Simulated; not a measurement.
# W: one candidate structure

Where does W go from the start given, Se type (P3_221, No. 154)?

Program: an electronic-structure code. Level of theory: DFT PBE, scalar-relativistic, plane waves, PAW. These are calculated values, not measurements.

**1. Starting point**

It takes space group P3_221 (No. 154, trigonal). Conventional cell: a = 3.669 Å, b = 3.669 Å, c = 4.169 Å, α = 90.00°, β = 90.00°, γ = 120.00°. Around W (site symmetry 2) lie 2 W at 1.96 Å.

Coordinates:

```cif
data_structure
_symmetry_space_group_name_H-M 'P 1'
_symmetry_Int_Tables_number 1
_cell_length_a 3.6688
_cell_length_b 3.6688
_cell_length_c 4.1694
_cell_angle_alpha 90.000
_cell_angle_beta 90.000
_cell_angle_gamma 120.000
_cell_volume 48.60
loop_
_atom_site_label
_atom_site_type_symbol
_atom_site_fract_x
_atom_site_fract_y
_atom_site_fract_z
_atom_site_occupancy
W1 W 0.21700 0.00000 0.16667 1
W2 W 0.00000 0.21700 0.83333 1
W3 W 0.78300 0.78300 0.50000 1
```

**2. Probe: one point at the start**

input.yaml

```yaml
crystal:
  lattice:
    - [3.6688035654, 0.0, 0.0]
    - [-1.8344017827, 3.1772770891, 0.0]
    - [0.0, 0.0, 4.1694264864]
  atoms:
    - { symbol: W, position: [0.217, 0.0, 0.1666666667] }
    - { symbol: W, position: [0.0, 0.217, 0.8333333333] }
    - { symbol: W, position: [0.783, 0.783, 0.5] }
basis:
  ecutwfc: 420
kpoints:
  mp_grid: { grid: [6, 6, 4] }
hamiltonian:
  xc: pbe
scf:
  occupations: { method: gaussian, width: 0.1 }
  lower_state_search: "off"
output:
  forces: true
  stress: true
  eigenvalues: true
```

Output, shortened:

```text
Warning: RAYON_NUM_THREADS=1 ignored (pool sized by the plan → 1); use --threads N
[...]
Pseudopotentials: kind: paw
Pseudopotential: W, paw, valence charge 14, recommended cutoff 420 eV (normal), W.paw
Functional definition: PBE
[...]
Crystal: 3 atoms, lattice volume = 48.602 Å³
Basis set: ecut = 420 eV, 949 PW (Γ), exchange–correlation on 50×50×60 points (8 copies of the dense FFT grid, shifted against one another)
Bands: 26, of which v1, the nominal top of the filled ones, is band 21 counted from 1 (20 counted from 0)
Symmetry: 6 space group operations
Space group: P3221 (ITA 154), of the structure as read, at distance tolerance 3.6e-5 Å
k-points: 24 of 144 (time reversal used)
[...]
SCF iter   1: F=—  HF=-31138.411367 eV  |F-HF|=—  |Δ(HF+E_count)|=         —  Δρ=2.07e-2  dr2=9.71e-2  ethr=1.77e-3  ⟨swp⟩=5.2  Hψ=2554  notcnv=0
[...]
SCF iter   6: F=-31138.397477 eV  HF=-31138.397477 eV  |F-HF|=1.10e-8  |Δ(HF+E_count)|=   1.05e-7  Δρ=9.79e-6  dr2=2.92e-8  ethr=2.38e-10  ⟨swp⟩=8.2  Hψ=2794  notcnv=0
[...]
SCF converged after 6 iterations
Free energy (F): -31138.397477 eV
[...]
E sigma→0 (E₀):  -31138.394023 eV
Entropy (-TS):   -0.006908 eV (-2.303 meV/atom)
Fermi energy:    21.827446 eV
[...]
--- Forces (eV/Å), atoms counted from 1 ---
  atom   1  W     21.21871717     0.00000000     0.00000000
  atom   2  W    -10.60935859    18.37594811     0.00000000
  atom   3  W    -10.60935859   -18.37594811    -0.00000000
[...]
--- Stress (GPa, compression-positive) ---
       91.819940       0.000000       0.000000
        0.000000      91.819940       0.000000
        0.000000       0.000000     177.178340
  P = ⅓ Tr σ = 120.2727 GPa (1202.727 kbar)
--- Band table (eV; the first three rows and the last of 24) ---
  k-point 0: bands = ["-53.0964", "-51.5559", "-51.5559", "-19.9408", "-19.9408", "-18.4678", "-16.4733", "-16.4733", "-16.0230", "-14.2303", "-14.2303", "-13.5148", "13.1055", "15.4491", "15.4491", "16.3114", "17.3195", "17.3195", "19.8083", "21.1033", "21.1033", "23.5960", "23.6145", [...]
[...]
```

Run time: 1.8 s. Hardware: 1 thread of an x86-64 CPU, shared host; peak memory 0.37 GiB.

The probe gives pressure 120.3 GPa, largest force 21.22 eV/Å, gap on this mesh none (metal). With stress or forces this large, a rough relaxation on a coarse mesh goes ahead of the careful one.

**3. Rough relaxation on the coarse mesh**

input.yaml, as its differences from that of step 2:

```diff
@@ -22 +22,6 @@
   eigenvalues: true
+relax:
+  adjacent_minimum: "off"
+  f_tol: 0.04
+  max_steps: 70
+  cell: { stress_tol: 0.4 }
```

Output:

```text
Warning: RAYON_NUM_THREADS=1 ignored (pool sized by the plan → 1); use --threads N
Engine: dft, x86_64-unknown-linux-gnu
[... 3 set-up lines as earlier in the session ...]
  parameter kappa = 0.804
  parameter beta = 0.06672455060314922
  exchange = pbe_x(kappa = kappa, mu = beta*pi^2/3)
  correlation = pbe_c(beta = beta)
Crystal: 3 atoms, lattice volume = 48.602 Å³
Basis set: ecut = 420 eV, 949 PW (Γ), exchange–correlation on 50×50×60 points (8 copies of the dense FFT grid, shifted against one another)
Bands: 26, of which v1, the nominal top of the filled ones, is band 21 counted from 1 (20 counted from 0)
[... 2 set-up lines as earlier in the session ...]
k-points: 24 of 144 (time reversal used)
Non-local potential: W, projectors of the file, l = 0: 3, l = 1: 2, l = 2: 2, l = 3: 1
PAW form: soft (Blöchl's): semilocal exchange-correlation on the pseudo side does not see the compensation charge
PAW one-centre angular grid: W, 590 points (default); XC on 64 Gauss nodes
Initial density: superposition of atomic densities (neutral atoms: chi_scale 0, normalization atom), corrected by the library's trained network
Initial wavefunctions: pseudopotential atomic-orbital guess
Functional: x = pbe(κ = 0.804, μ = 0.2195149727645171), c = pbe(β = 0.06672455060314922)
SCF iter   1: F=—  HF=-31138.411367 eV  |F-HF|=—  |Δ(HF+E_count)|=         —  Δρ=2.07e-2  dr2=9.71e-2  ethr=1.77e-3  ⟨swp⟩=5.2  Hψ=2554  notcnv=0
preconditioner: auto → Kerker (q_TF=auto, 2.663 Å⁻¹)  [metal: Δε(μ)=0.116 eV  Ē_g=5.945 eV  σ=0.100 eV  W_gap=0.49  n_scr=20 (ndim 8)  ℏωp=22.6 eV  f_vac=0.000  D(μ)=1.26/eV (n_scr^D=8)]
SCF iter   2: F=—  HF=-31138.400192 eV  |F-HF|=—  |Δ(HF+E_count)|=   1.12e-2  Δρ=1.13e-2  dr2=2.92e-2  ethr=2.31e-4  ⟨swp⟩=1.0  Hψ=816  notcnv=0
SCF iter   3: F=—  HF=-31138.397473 eV  |F-HF|=—  |Δ(HF+E_count)|=   2.72e-3  Δρ=1.22e-3  dr2=5.56e-4  ethr=6.96e-5  ⟨swp⟩=2.9  Hψ=1152  notcnv=0  defer=1
SCF iter   4: F=—  HF=-31138.397484 eV  |F-HF|=—  |Δ(HF+E_count)|=   1.04e-5  Δρ=2.07e-4  dr2=1.72e-5  ethr=1.32e-6  ⟨swp⟩=2.3  Hψ=889  notcnv=0  defer=1
SCF iter   5: F=—  HF=-31138.397476 eV  |F-HF|=—  |Δ(HF+E_count)|=   7.18e-6  Δρ=4.39e-5  dr2=7.01e-7  ethr=4.09e-8  ⟨swp⟩=2.3  Hψ=936  notcnv=0  defer=1
SCF iter   6: F=-31138.397477 eV  HF=-31138.397477 eV  |F-HF|=1.10e-8  |Δ(HF+E_count)|=   1.05e-7  Δρ=9.79e-6  dr2=2.92e-8  ethr=2.38e-10  ⟨swp⟩=8.2  Hψ=2787  notcnv=0
SCF 1 converged in 6 iterations: F = -31138.397477 eV  dr2 = 2.92e-8
relax step   1: F+E_penalty+E_count = -31138.39747657 eV  Δ(F+E_penalty+E_count) = +0.000e0 eV  max|allowed force component| = 2.122e1 eV/Å  Δτ_max = 0.0000 Å  P = +120.273 GPa  Ω = 48.602 Å³  (6 SCF iters, dr2 threshold 1.00e-7 eV, accepted)
Crystal: 3 atoms, lattice volume = 52.813 Å³
Basis set: ecut = 420 eV, 1035 PW (Γ), exchange–correlation on 50×50×60 points (8 copies of the dense FFT grid, shifted against one another)
Initial density: handed on by an earlier stage of this run
Initial wavefunctions: those handed on with the density
SCF iter   1: F=—  HF=-31148.499207 eV  |F-HF|=—  |Δ(HF+E_count)|=         —  Δρ=4.49e-2  dr2=1.42e0  ethr=3.10e-3  ⟨swp⟩=7.0  Hψ=3158  notcnv=0
preconditioner: auto → Kerker (q_TF=auto, 2.626 Å⁻¹)  [metal: Δε(μ)=0.040 eV  Ē_g=4.900 eV  σ=0.100 eV  W_gap=0.22  n_scr=20 (ndim 8)  ℏωp=21.7 eV  f_vac=0.000  D(μ)=4.70/eV (n_scr^D=58)]
SCF iter   2: F=—  HF=-31148.225350 eV  |F-HF|=—  |Δ(HF+E_count)|=   2.74e-1  Δρ=2.53e-2  dr2=4.52e-1  ethr=3.10e-3  ⟨swp⟩=2.0  Hψ=914  notcnv=0  defer=14
SCF iter   3: F=—  HF=-31148.095874 eV  |F-HF|=—  |Δ(HF+E_count)|=   1.29e-1  Δρ=2.91e-3  dr2=3.86e-3  ethr=1.08e-3  ⟨swp⟩=2.0  Hψ=933  notcnv=0  defer=14
SCF iter   4: F=—  HF=-31148.095746 eV  |F-HF|=—  |Δ(HF+E_count)|=   1.28e-4  Δρ=6.24e-4  dr2=2.02e-4  ethr=9.20e-6  ⟨swp⟩=2.8  Hψ=1178  notcnv=0  defer=14
SCF iter   5: F=—  HF=-31148.095709 eV  |F-HF|=—  |Δ(HF+E_count)|=   3.68e-5  Δρ=1.36e-4  dr2=8.40e-6  ethr=4.81e-7  ⟨swp⟩=2.1  Hψ=835  notcnv=0  defer=14
SCF iter   6: F=-31148.095710 eV  HF=-31148.095710 eV  |F-HF|=4.32e-8  |Δ(HF+E_count)|=   1.54e-7  Δρ=2.42e-5  dr2=1.97e-7  ethr=7.14e-10  ⟨swp⟩=6.4  Hψ=3133  notcnv=0
SCF 2 converged in 6 iterations: F = -31148.095710 eV  dr2 = 1.97e-7
relax step   2: F+E_penalty+E_count = -31148.09570966 eV  Δ(F+E_penalty+E_count) = -9.698e0 eV  max|allowed force component| = 6.884e0 eV/Å  Δτ_max = 0.1950 Å  P = +28.221 GPa  Ω = 52.813 Å³  energy of the carried Pulay correction = -2.659e-3 eV  (6 SCF iters, dr2 threshold 3.00e-7 eV, accepted)
Crystal: 3 atoms, lattice volume = 53.479 Å³
Basis set: ecut = 420 eV, 1057 PW (Γ), exchange–correlation on 50×50×60 points (8 copies of the dense FFT grid, shifted against one another)
iter 1 solved again at ethr=1.13e-3 eV; its pass at ethr=3.10e-3 eV (dr2=4.73e-1 eV) is discarded
SCF iter   1: F=—  HF=-31150.304840 eV  |F-HF|=—  |Δ(HF+E_count)|=         —  Δρ=3.15e-2  dr2=4.75e-1  ethr=1.13e-3  ⟨swp⟩=1.0  Hψ=3915  notcnv=0
preconditioner: auto → Kerker (q_TF=auto, 2.621 Å⁻¹)  [metal: Δε(μ)=0.052 eV  Ē_g=4.783 eV  σ=0.100 eV  W_gap=0.28  n_scr=20 (ndim 8)  ℏωp=21.5 eV  f_vac=0.000  D(μ)=2.86/eV (n_scr^D=22)]
SCF iter   2: F=—  HF=-31150.213493 eV  |F-HF|=—  |Δ(HF+E_count)|=   9.13e-2  Δρ=1.77e-2  dr2=1.55e-1  ethr=1.13e-3  ⟨swp⟩=2.0  Hψ=737  notcnv=0
SCF iter   3: F=—  HF=-31150.172234 eV  |F-HF|=—  |Δ(HF+E_count)|=   4.13e-2  Δρ=1.66e-3  dr2=1.01e-3  ethr=3.69e-4  ⟨swp⟩=2.0  Hψ=952  notcnv=0
SCF iter   4: F=—  HF=-31150.172248 eV  |F-HF|=—  |Δ(HF+E_count)|=   1.38e-5  Δρ=2.70e-4  dr2=3.56e-5  ethr=2.41e-6  ⟨swp⟩=2.9  Hψ=1187  notcnv=0
SCF iter   5: F=—  HF=-31150.172244 eV  |F-HF|=—  |Δ(HF+E_count)|=   4.24e-6  Δρ=6.08e-5  dr2=1.74e-6  ethr=8.47e-8  ⟨swp⟩=2.1  Hψ=832  notcnv=0
SCF iter   6: F=-31150.172243 eV  HF=-31150.172243 eV  |F-HF|=2.74e-9  |Δ(HF+E_count)|=   1.28e-7  Δρ=1.26e-5  dr2=6.20e-8  ethr=7.14e-10  ⟨swp⟩=6.4  Hψ=2712  notcnv=0
SCF 3 converged in 6 iterations: F = -31150.172243 eV  dr2 = 6.20e-8
relax step   3: F+E_penalty+E_count = -31150.17224346 eV  Δ(F+E_penalty+E_count) = -2.077e0 eV  max|allowed force component| = 2.081e0 eV/Å  Δτ_max = 0.1272 Å  P = +7.850 GPa  Ω = 53.479 Å³  energy of the carried Pulay correction = -3.059e-3 eV  (6 SCF iters, dr2 threshold 3.00e-7 eV, accepted)
[... from here on, the SCF cycles and remarks between the steps are left out ...]
relax step   4: F+E_penalty+E_count = -31150.93693733 eV  Δ(F+E_penalty+E_count) = -7.647e-1 eV  max|allowed force component| = 5.912e-1 eV/Å  Δτ_max = 0.0662 Å  P = +0.780 GPa  Ω = 53.494 Å³  energy of the carried Pulay correction = -3.069e-3 eV  (6 SCF iters, dr2 threshold 3.00e-7 eV, accepted)
relax step   5: F+E_penalty+E_count = -31151.62043022 eV  Δ(F+E_penalty+E_count) = -6.835e-1 eV  max|allowed force component| = 5.130e-2 eV/Å  Δτ_max = 0.0406 Å  P = -2.103 GPa  Ω = 52.976 Å³  energy of the carried Pulay correction = -2.757e-3 eV  (6 SCF iters, dr2 threshold 3.00e-7 eV, accepted)
relax step   6: F+E_penalty+E_count = -31152.27746832 eV  Δ(F+E_penalty+E_count) = -6.570e-1 eV  max|allowed force component| = 8.245e-1 eV/Å  Δτ_max = 0.0303 Å  P = -2.891 GPa  Ω = 52.134 Å³  energy of the carried Pulay correction = -2.245e-3 eV  (6 SCF iters, dr2 threshold 3.00e-7 eV, accepted)
relax step   7: F+E_penalty+E_count = -31152.98609214 eV  Δ(F+E_penalty+E_count) = -7.086e-1 eV  max|allowed force component| = 1.381e0 eV/Å  Δτ_max = 0.0250 Å  P = -3.195 GPa  Ω = 51.066 Å³  energy of the carried Pulay correction = -1.583e-3 eV  (6 SCF iters, dr2 threshold 3.00e-7 eV, accepted)
relax step   8: F+E_penalty+E_count = -31153.65194414 eV  Δ(F+E_penalty+E_count) = -6.659e-1 eV  max|allowed force component| = 1.178e0 eV/Å  Δτ_max = 0.0094 Å  P = -1.098 GPa  Ω = 49.628 Å³  energy of the carried Pulay correction = -6.686e-4 eV  (6 SCF iters, dr2 threshold 3.00e-7 eV, accepted)
relax step   9: F+E_penalty+E_count = -31154.20537692 eV  Δ(F+E_penalty+E_count) = -5.534e-1 eV  max|allowed force component| = 9.054e-2 eV/Å  Δτ_max = 0.0452 Å  P = +1.709 GPa  Ω = 48.164 Å³  energy of the carried Pulay correction = +2.899e-4 eV  (6 SCF iters, dr2 threshold 3.00e-7 eV, accepted)
relax step  10: F+E_penalty+E_count = -31154.24335744 eV  Δ(F+E_penalty+E_count) = -3.798e-2 eV  max|allowed force component| = 1.139e-2 eV/Å  Δτ_max = 0.0034 Å  P = -2.206 GPa  Ω = 48.386 Å³  energy of the carried Pulay correction = +1.427e-4 eV  (6 SCF iters, dr2 threshold 3.00e-7 eV, accepted)
relax step  11: F+E_penalty+E_count = -31154.28574394 eV  Δ(F+E_penalty+E_count) = -4.239e-2 eV  max|allowed force component| = 1.998e-3 eV/Å  Δτ_max = 0.0003 Å  P = -0.087 GPa  Ω = 48.197 Å³  energy of the carried Pulay correction = +2.680e-4 eV  (6 SCF iters, dr2 threshold 3.00e-7 eV, accepted)
relax step  12: F+E_penalty+E_count = -31154.28611147 eV  Δ(F+E_penalty+E_count) = -3.675e-4 eV  max|allowed force component| = 9.793e-3 eV/Å  Δτ_max = 0.0004 Å  P = +0.458 GPa  Ω = 48.107 Å³  energy of the carried Pulay correction = +3.279e-4 eV  (6 SCF iters, dr2 threshold 3.00e-7 eV, accepted)
relax step  13: F+E_penalty+E_count = -31154.28617675 eV  Δ(F+E_penalty+E_count) = -6.528e-5 eV  max|allowed force component| = 1.561e-4 eV/Å  Δτ_max = 0.0003 Å  P = -0.017 GPa  Ω = 48.175 Å³  energy of the carried Pulay correction = +2.829e-4 eV  (6 SCF iters, dr2 threshold 3.00e-7 eV, accepted)
relax step  14: F+E_penalty+E_count = -31154.35391674 eV  Δ(F+E_penalty+E_count) = -6.774e-2 eV  max|allowed force component| = 1.554e-4 eV/Å  Δτ_max = 0.0000 Å  P = +2.203 GPa  Ω = 48.175 Å³  stress off target by 3.35e0 GPa  SCF on the basis re-selected at this cell (its energy is not comparable with the rows above)  (6 SCF iters)
relax step  15: F+E_penalty+E_count = -31154.35987556 eV  Δ(F+E_penalty+E_count) = -5.959e-3 eV  max|allowed force component| = 1.777e-4 eV/Å  Δτ_max = 0.0000 Å  P = +0.277 GPa  Ω = 48.474 Å³  energy of the carried Pulay correction = -1.367e-4 eV  (6 SCF iters, dr2 threshold 3.00e-7 eV, accepted)
relax step  16: F+E_penalty+E_count = -31154.36012484 eV  Δ(F+E_penalty+E_count) = -2.493e-4 eV  max|allowed force component| = 1.139e-3 eV/Å  Δτ_max = 0.0000 Å  P = +0.019 GPa  Ω = 48.514 Å³  energy of the carried Pulay correction = -1.546e-4 eV  (6 SCF iters, dr2 threshold 3.00e-7 eV, accepted)
iter 1 solved again at ethr=7.77e-9 eV; its pass at ethr=3.10e-3 eV (dr2=3.26e-6 eV) is discarded
SCF iter   1: F=—  HF=-31154.360294 eV  |F-HF|=—  |Δ(HF+E_count)|=         —  Δρ=2.80e-5  dr2=5.14e-8  ethr=7.77e-9  ⟨swp⟩=3.9  Hψ=4396  notcnv=0
preconditioner: auto → none  [metal: Δε(μ)=0.100 eV  Ē_g=5.294 eV  σ=0.100 eV  W_gap=0.45  n_scr=8 (ndim 8)  ℏωp=22.6 eV  f_vac=0.000  D(μ)=1.91/eV (n_scr^D=8)]
SCF iter   2: F=—  HF=-31154.360279 eV  |F-HF|=—  |Δ(HF+E_count)|=   1.46e-5  Δρ=1.37e-5  dr2=1.14e-8  ethr=1.22e-10  ⟨swp⟩=2.5  Hψ=1042  notcnv=0
iter 3 did not close the SCF: its close was put off for the readings that it lacked (scf_convergence_deferred on its scf_iter line)
SCF iter   3: F=-31154.360279 eV  HF=-31154.360279 eV  |F-HF|=4.00e-11  |Δ(HF+E_count)|=   8.41e-9  Δρ=9.65e-7  dr2=2.11e-10  ethr=2.70e-11  ⟨swp⟩=2.8  Hψ=1146  notcnv=0
iter 4 did not close the SCF: its close was put off for the readings that it lacked (scf_convergence_deferred on its scf_iter line)
SCF iter   4: F=-31154.360279 eV  HF=-31154.360279 eV  |F-HF|=7.28e-12  |Δ(HF+E_count)|=  2.18e-11  Δρ=2.78e-7  dr2=9.75e-12  ethr=1.00e-12  ⟨swp⟩=2.8  Hψ=1047  notcnv=0
iter 5 did not close the SCF: its close was put off for the readings that it lacked (scf_convergence_deferred on its scf_iter line)
SCF iter   5: F=-31154.360279 eV  HF=-31154.360279 eV  |F-HF|=1.82e-11  |Δ(HF+E_count)|=  7.28e-12  Δρ=2.73e-8  dr2=3.95e-13  ethr=1.00e-12  ⟨swp⟩=1.0  Hψ=624  notcnv=0
iter 6 did not close the SCF: its close was put off for the readings that it lacked (scf_convergence_deferred on its scf_iter line)
SCF iter   6: F=-31154.360279 eV  HF=-31154.360279 eV  |F-HF|=1.46e-11  |Δ(HF+E_count)|=  7.28e-12  Δρ=1.05e-8  dr2=1.36e-13  ethr=1.00e-12  ⟨swp⟩=1.0  Hψ=624  notcnv=0
SCF iter   7: F=-31154.360279 eV  HF=-31154.360279 eV  |F-HF|=1.46e-11  |Δ(HF+E_count)|=  2.18e-11  Δρ=2.85e-9  dr2=2.52e-15  ethr=1.00e-12  ⟨swp⟩=1.0  Hψ=1344  notcnv=0
SCF 17 converged in 7 iterations: F = -31154.360279 eV  dr2 = 2.52e-15
relax step  17: F+E_penalty+E_count = -31154.36027904 eV  Δ(F+E_penalty+E_count) = -1.542e-4 eV  max|allowed force component| = 1.140e-3 eV/Å  Δτ_max = 0.0000 Å  P = +0.019 GPa  Ω = 48.514 Å³  stress off target by 8.35e-2 GPa  SCF on the basis re-selected at this cell (its energy is not comparable with the rows above)  (7 SCF iters)
basis re-selected at this cell: Δ(F+E_penalty+E_count) = -1.542e-4 eV, ΔP = -0.000 GPa vs the last step (what re-selecting the basis moved, of the pressure what is left beyond the Pulay correction that the steps carried, after the strain that the cell walked since its last selection, with what the two solves' SCF thresholds leave and, on support functions, any second-order correction that the steps lacked; it is no measure of the basis error at this ecutwfc). This SCF's stress stands 8.35e-2 GPa from its target on what of the cell is left free (relax.cell.stress_tol is 4.00e-1 GPa) and its largest allowed force component is 1.14e-3 eV/Å (relax.f_tol is 4.00e-2 eV/Å): within both
SCF converged after 7 iterations
Free energy (F): -31154.360279 eV
Harris-Foulkes:  -31154.360279 eV  (|F-HF|=1.46e-11)
Internal energy: -31154.350746 eV  (E = F + TS)
E sigma→0 (E₀):  -31154.355512 eV
Entropy (-TS):   -0.009533 eV (-3.178 meV/atom)
Fermi energy:    21.987266 eV
--- Per-component energies (eV) ---
  E_band       = -264.900273
  E_kinetic    = 1348.255102
  E_local      = -1837.344992  (includes V_loc(G=0)·N_el)
  E_nonlocal   = 0.645671
  E_hartree    = 656.940669
  E_xc         = -800.403108
  E_vxc        = -715.803583  (∫ρ·V_xc dr)
  E_paw        = -25687.114675  (= ΣΔE_a)
  E_vpaw       = -374.533631  (= ΣTr[D̂ρ^β])
  E_aug_tail   = -0.000176  (compensation charges beyond the density's cutoff)
  E_ewald      = -4835.329237
  E_smearing   = -0.009533  (= −TS)
  E_closure    = -0.000000  (closes the sum)
  Σ components = -31154.360279   (vs F -31154.360279, Δ=0.00e0)
--- Forces (eV/Å), atoms counted from 1 ---
  atom   1  W     -0.00114008    -0.00000000     0.00000000
  atom   2  W      0.00057004    -0.00098734     0.00000000
  atom   3  W      0.00057004     0.00098734    -0.00000000
  max |Σ_I F_I| component: 0.00e0 eV/Å
--- Stress (GPa, compression-positive) ---
       -0.013245       0.000000       0.000000
        0.000000      -0.013245       0.000000
       -0.000000       0.000000       0.083509
  P = ⅓ Tr σ = 0.0190 GPa (0.190 kbar)
--- Band table (eV; the first three rows and the last of 24) ---
  k-point 0: bands = ["-52.0240", "-51.8779", "-51.8779", "-16.4970", "-16.4969", "-16.4969", "-16.4968", "-15.8573", "-15.8573", "-15.6897", "-15.6323", "-15.6323", "12.5976", "17.9219", "17.9219", "19.4971", "19.4972", "19.4972", "19.4974", "20.7806", "20.7806", "21.1436", "24.3288", "24.3288", "24.7378", "24.7381"]
  k-point 1: bands = ["-51.9841", "-51.8918", "-51.8359", "-16.5448", "-16.5448", "-16.2618", "-16.2618", "-16.2614", "-16.1426", "-16.1136", "-15.7028", "-15.7028", "14.3275", "17.6040", "17.6040", "19.1086", "19.2425", "19.2425", "19.9088", "19.9088", "21.1515", "23.2449", "24.1820", "24.1820", "25.3160", "25.3160"]
  k-point 2: bands = ["-51.9180", "-51.9180", "-51.8075", "-16.5615", "-16.5615", "-16.5252", "-16.5252", "-16.4554", "-15.9334", "-15.9333", "-15.9333", "-15.9332", "16.4346", "16.4346", "17.8420", "17.8420", "18.8454", "18.8455", "18.8455", "18.8456", "24.9323", "24.9325", "24.9325", "24.9326", "26.8265", "27.2744"]
  k-point 23: bands = ["-51.8813", "-51.8813", "-51.8813", "-16.7617", "-16.7617", "-16.7617", "-16.1459", "-16.1459", "-16.1459", "-15.8740", "-15.8739", "-15.8739", "16.9697", "16.9698", "16.9698", "19.8577", "19.8577", "19.8579", "20.0074", "20.0074", "20.0075", "22.4633", "22.4637", "22.4637", "27.7069", "27.7069"]
--- Relaxed structure (15 steps of the walk, 15 accepted, 2 SCFs on fresh bases) ---
  F+E_penalty+E_count = -31154.36027904 eV   max|allowed force component| = 1.140e-3 eV/Å   (the final SCF, on the basis selected at the relaxed cell)
  cell:  # Å, volume = 48.5143 Å³
    - [4.475607033049545, 0.0, 0.0]
    - [-2.2378035165247727, 3.8759893879772056, -8.104452858913463e-33]
    - [0.0, -1.0635182094596318e-32, 2.7966314844716362]
  atoms:
    - { symbol: W, position: [0.3333444957879812, 3.002523693413431e-18, 0.16666666666666669] }
    - { symbol: W, position: [5.551115123125783e-17, 0.3333444957879813, 0.8333333333333335] }
    - { symbol: W, position: [0.6666555042120188, 0.6666555042120187, 0.5] }
```

It took 36 s on 1 thread of an x86-64 CPU, shared host; peak memory 0.39 GiB.

The steps of the relaxation:

| step | energy from step 1 (eV/cell) | largest force component (eV/Å) | pressure (GPa) | volume (Å³) |
| --- | --- | --- | --- | --- |
| 1 | 0.0000 | 21.2187 | 120.27 | 48.60 |
| 2 | -9.6982 | 6.8837 | 28.22 | 52.81 |
| 3 | -11.7748 | 2.0807 | 7.85 | 53.48 |
| 4 | -12.5395 | 0.5912 | 0.78 | 53.49 |
| 5 | -13.2230 | 0.0513 | -2.10 | 52.98 |
| 6 | -13.8800 | 0.8245 | -2.89 | 52.13 |
| 7 | -14.5886 | 1.3806 | -3.20 | 51.07 |
| 8 | -15.2545 | 1.1778 | -1.10 | 49.63 |
| 9 | -15.8079 | 0.0905 | 1.71 | 48.16 |
| 10 | -15.8459 | 0.0114 | -2.21 | 48.39 |
| 11 | -15.8883 | 0.0020 | -0.09 | 48.20 |
| 12 | -15.8886 | 0.0098 | 0.46 | 48.11 |
| 13 | -15.8887 | 0.0002 | -0.02 | 48.17 |
| 14 | -15.9564 | 0.0002 | 2.20 | 48.17 |
| 15 | -15.9624 | 0.0002 | 0.28 | 48.47 |
| 16 | -15.9626 | 0.0011 | 0.02 | 48.51 |
| 17 | -15.9628 | 0.0011 | 0.02 | 48.51 |

Step 1 is the start. Steps 14, 17 each repeat the geometry before them on a plane-wave basis chosen anew, so the energy can jump there without any move.

|  | before | after | change |
| --- | --- | --- | --- |
| a (Å) | 3.669 | 4.476 | +22.0 % |
| b (Å) | 3.669 | 4.476 | +22.0 % |
| c (Å) | 4.169 | 2.797 | -32.9 % |
| volume (Å³/atom) | 16.20 | 16.17 | -0.2 % |
| shortest distance (Å) | 1.958 | 2.747 | +40.3 % |
| space group (0.01 Å) | P3_221 | R-3m | changed |

(Continued in part 2 of 2.)
